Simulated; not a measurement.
# Molecular dynamics of CuSi₈Pt₈

Input:

```yaml
accuracy: low
crystal:
  lattice:
    - [-5.633049, -3.607376, 0.0]
    - [5.633049, -3.607376, 0.0]
    - [0.0, 0.0, 5.941987]
  atoms:
    - { symbol: Si, position: [0.0219764, 0.73723885, 0.10043078] }
    - { symbol: Si, position: [0.96021355, 0.27595039, 0.89905434] }
    - { symbol: Si, position: [0.29285976, 0.45163469, 0.45112364] }
    - { symbol: Si, position: [0.7075163, 0.53727076, 0.58513105] }
    - { symbol: Pt, position: [0.14332193, 0.64243806, 0.68789385] }
    - { symbol: Pt, position: [0.87994239, 0.38913409, 0.32153321] }
    - { symbol: Pt, position: [0.86226986, 0.86508326, 0.80789212] }
    - { symbol: Pt, position: [0.10917399, 0.11894245, 0.19640431] }
    - { symbol: Si, position: [0.5599959, 0.21942807, 0.08387493] }
    - { symbol: Si, position: [0.49009994, 0.82539933, 0.91263139] }
    - { symbol: Si, position: [0.77798314, 0.95757178, 0.41457132] }
    - { symbol: Si, position: [0.19717293, 0.02698383, 0.58164142] }
    - { symbol: Pt, position: [0.64218791, 0.14274631, 0.67977091] }
    - { symbol: Pt, position: [0.38955318, 0.90557961, 0.31667873] }
    - { symbol: Pt, position: [0.37363717, 0.34252813, 0.81380579] }
    - { symbol: Pt, position: [0.62373766, 0.61743544, 0.19504396] }
    - { symbol: Cu, position: [0.2296822, 0.54257976, 0.09229007] }
basis:
  ecutwfc: 420.0
kpoints:
  mp_grid: { grid: [2, 2, 2] }
hamiltonian:
  xc: pbe
  dispersion: d3bj
  pseudopotentials: { kind: paw, paw: { folder: soft_1 } }
scf:
  occupations: { method: fermi_dirac, width: 0.15 }
  lower_state_search: "off"
md:
  timestep: 2
  n_steps: 280
  ensemble: nve
  temperature: 3000.0
  initial_velocities: maxwell_boltzmann
  seed: 782001
```

Command:

```bash
$ dft run input.yaml --threads 2 --pin off --max-ram 5120MiB --backend cpu --events-out ev --progress --plain --runs-dir out
```

It starts from a relaxed structure.

Output, in part (step lines):

```
md step     0: t =     0.00 fs  T =  3000.0 K  F+E_penalty+E_count = -111927.96869716 eV  E_kin = 6.204480 eV  conserved = -111921.76421721 eV  (12 SCF iters)
[... lines left out ...]
```

The steps, from the saved trajectory:

```tsv
time (fs)	T (K)	potential energy less start (eV)	conserved less start (meV/atom)
0.0	3000	0.000	0.00
18.0	1785	2.521	0.52
36.0	1354	3.410	0.28
54.0	1063	4.013	0.48
72.0	1239	3.646	0.24
90.0	1000	4.145	0.50
108.0	1493	3.117	0.06
126.0	923	4.303	0.51
144.0	1316	3.486	0.23
162.0	1349	3.419	0.35
180.0	1505	3.098	0.30
198.0	1333	3.455	0.40
216.0	1375	3.368	0.40
234.0	1706	2.681	0.33
252.0	1481	3.147	0.30
270.0	1197	3.737	0.41
288.0	1392	3.331	0.33
306.0	1500	3.107	0.28
324.0	1458	3.198	0.52
342.0	1860	2.360	0.18
360.0	1682	2.733	0.39
378.0	1756	2.578	0.22
396.0	1231	3.666	0.44
414.0	1358	3.401	0.29
432.0	1374	3.369	0.35
450.0	1260	3.605	0.40
468.0	1497	3.112	0.19
486.0	1408	3.300	0.38
504.0	1441	3.232	0.40
522.0	1776	2.538	0.34
540.0	2191	1.678	0.27
558.0	1775	2.539	0.31
```

All steps were run. The conserved energy stayed within 0.57 meV per atom of its start (net change 0.34 meV per atom), so the integration is sound. The temperature averaged 0.52 of the 3000 K drawn at the start: a run that starts near a minimum puts about half its kinetic energy into the potential. A run of 0.56 ps of so small a system gives no equilibrium averages. Limits of this set-up: coarse k mesh, odd electron count without spin, low accuracy level.

Mean squared displacements from the first frame to the last, about the centre of mass: Si 0.05 Å², Pt 0.04 Å², Cu 0.01 Å².

Last frame:

```xyz
17
Lattice="-5.6330 -3.6074 0.0000 5.6330 -3.6074 0.0000 0.0000 0.0000 5.9420" Properties=species:S:1:pos:R:3
Si 3.926 -2.345 0.520
Si -3.643 -4.547 5.453
Si 0.811 -2.587 2.740
Si -0.975 -4.429 3.458
Pt 2.758 -3.027 4.095
Pt -2.839 -4.502 2.065
Pt -0.216 -6.273 4.740
Pt 0.153 -0.958 1.296
Si -1.954 -2.743 0.459
Si 1.616 -4.848 5.280
Si 1.000 -6.142 2.416
Si -1.003 -0.926 3.609
Pt -2.814 -2.760 3.842
Pt 2.960 -4.469 1.780
Pt -0.104 -2.617 4.881
Pt 0.156 -4.513 1.175
Cu 1.761 -2.709 0.571
```

Run time: 23 min on 2 threads of Arm Neoverse V1, with other jobs on the host, peak memory 0.82 GiB.
